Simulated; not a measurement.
# C2H5NOSn: vertical spin-state energies

A script is to give vertical spin-state energies; the system is C2H5NOSn. SMILES: C#C[O][SnH2][NH2].

Program: an electronic-structure code, driven from Python. Level of theory: MP2/def2-SVP. These are calculated values, not measurements.

## Step 1: Starting point

Bond lengths: C1–C2 1.144 Å, C2–O3 1.340 Å, O3–Sn4 2.011 Å, Sn4–N5 2.071 Å, C1–H6 1.126 Å, Sn4–H7 1.709 Å, Sn4–H8 1.769 Å, N5–H9 0.982 Å, N5–H10 1.049 Å. Angles: C1–C2–O3 178.8°, C2–C1–H6 176.5°, C2–O3–Sn4 123.6°, O3–Sn4–N5 108.7°, O3–Sn4–H7 112.6°, O3–Sn4–H8 106.5°, N5–Sn4–H7 111.9°, N5–Sn4–H8 106.9°, H7–Sn4–H8 109.9°, Sn4–N5–H9 106.2°, Sn4–N5–H10 106.7°, H9–N5–H10 109.5°.

The script holds or builds the structure itself.

## Step 2: Script

Contents of run_spin.py:

```python
import warnings

import dft as az


def main() -> None:
    warnings.simplefilter("ignore", az.DeckWarning)

    system = (
        az.Crystal.molecule()
        .atom("C", (-1.6895, 1.1185, 1.8938))
        .atom("C", (-0.6579, 0.6687, 1.6899))
        .atom("O", (0.5406, 0.1162, 1.4597))
        .atom("Sn", (1.0098, -0.8606, -0.234))
        .atom("N", (0.6624, 0.3946, -1.8443))
        .atom("H", (-2.6897, 1.611, 2.0482))
        .atom("H", (2.6109, -1.4582, -0.2245))
        .atom("H", (-0.1334, -2.2028, -0.3734))
        .atom("H", (0.7613, -0.1594, -2.6488))
        .atom("H", (-0.3314, 0.7209, -1.7638))
    )

    calculation = (
        system.calculation()
        .basis(gaussian="def2-SVP")
        .correlation("mp2")
    )
    found = {}
    for unpaired in [0, 2, 4]:
        r = calculation.spin("collinear", total=unpaired).run(threads=1, backend="cpu").report
        s = unpaired / 2
        found[unpaired] = r["free_energy_ev"]
        print(f"2S+1 = {unpaired + 1}: E = {found[unpaired]:.5f} eV, <S^2> = {abs(r['mean_field']['state']['spin_squared']):.3f} (pure state {s * (s + 1):.2f})")
    lowest = min(found, key=found.get)
    for unpaired, e in found.items():
        print(f"multiplicity {unpaired + 1}: {23.060548 * (e - found[lowest]):.1f} kcal/mol above the lowest")


if __name__ == "__main__":
    main()
```

## Step 3: What the engine is handed

The engine receives this input (first run):

```yaml
crystal:
  periodic: [false, false, false]
  atoms:
    - { symbol: C, position_ang: [-1.6895, 1.1185, 1.8938] }
    - { symbol: C, position_ang: [-0.6579, 0.6687, 1.6899] }
    - { symbol: O, position_ang: [0.5406, 0.1162, 1.4597] }
    - { symbol: Sn, position_ang: [1.0098, -0.8606, -0.234] }
    - { symbol: "N", position_ang: [0.6624, 0.3946, -1.8443] }
    - { symbol: H, position_ang: [-2.6897, 1.611, 2.0482] }
    - { symbol: H, position_ang: [2.6109, -1.4582, -0.2245] }
    - { symbol: H, position_ang: [-0.1334, -2.2028, -0.3734] }
    - { symbol: H, position_ang: [0.7613, -0.1594, -2.6488] }
    - { symbol: H, position_ang: [-0.3314, 0.7209, -1.7638] }
basis:
  gaussian:
    orbitals: def2-SVP
magnetization:
  spin_polarized: true
  initial_magnetization: 0.0
correlation:
  method: mp2
```

## Step 4: The run

Launch:

```
$ python run_spin.py
```

Output:

```text
2S+1 = 1: E = -11476.35293 eV, <S^2> = 0.000 (pure state 0.00)
2S+1 = 3: E = -11470.68433 eV, <S^2> = 2.015 (pure state 2.00)
2S+1 = 5: E = -11464.83688 eV, <S^2> = 6.116 (pure state 6.00)
multiplicity 1: 0.0 kcal/mol above the lowest
multiplicity 3: 130.7 kcal/mol above the lowest
multiplicity 5: 265.6 kcal/mol above the lowest
```

It took 41 s on 1 thread of Arm Neoverse V2, shared host; peak memory 0.37 GiB.

## Step 5: Inputs of later runs

The engine's inputs for the other runs:

Run 2, against run 1:

```diff
@@ -19 +19 @@
-  initial_magnetization: 0.0
+  initial_magnetization: 2.0
```

Run 3, against run 1:

```diff
@@ -19 +19 @@
-  initial_magnetization: 0.0
+  initial_magnetization: 4.0
```

## Step 6: What each run gave

From the records of these 3 runs:

```csv
run,2S+1,energy from run 1 (eV),<S²>,iterations in all,CPU time (s)
1,1,0.0000,0.00,11,3.3
2,3,5.6686,2.02,113,22
3,5,11.5160,6.12,115,16
```

## Step 7: Outcome

| quantity | value |
| --- | --- |
| runs compared | 3 |
| lowest | run 1 (2S+1 = 1) |
| next above it by | 5.669 eV |

What this shows: In order: multiplicity 1 (+0.00 eV), multiplicity 3 (+5.67 eV) and multiplicity 5 (+11.52 eV), all at the one geometry. What to keep in mind:
- The geometry is a force-field or estimated start, not a minimum of this method, and the basis set is short of its limit. All parts are taken at fixed geometry, without zero-point energy.
- def2 sets replace the cores of elements past krypton by effective core potentials.
- Spin-orbit coupling, which mixes and shifts the spin states of heavy atoms, is left out.
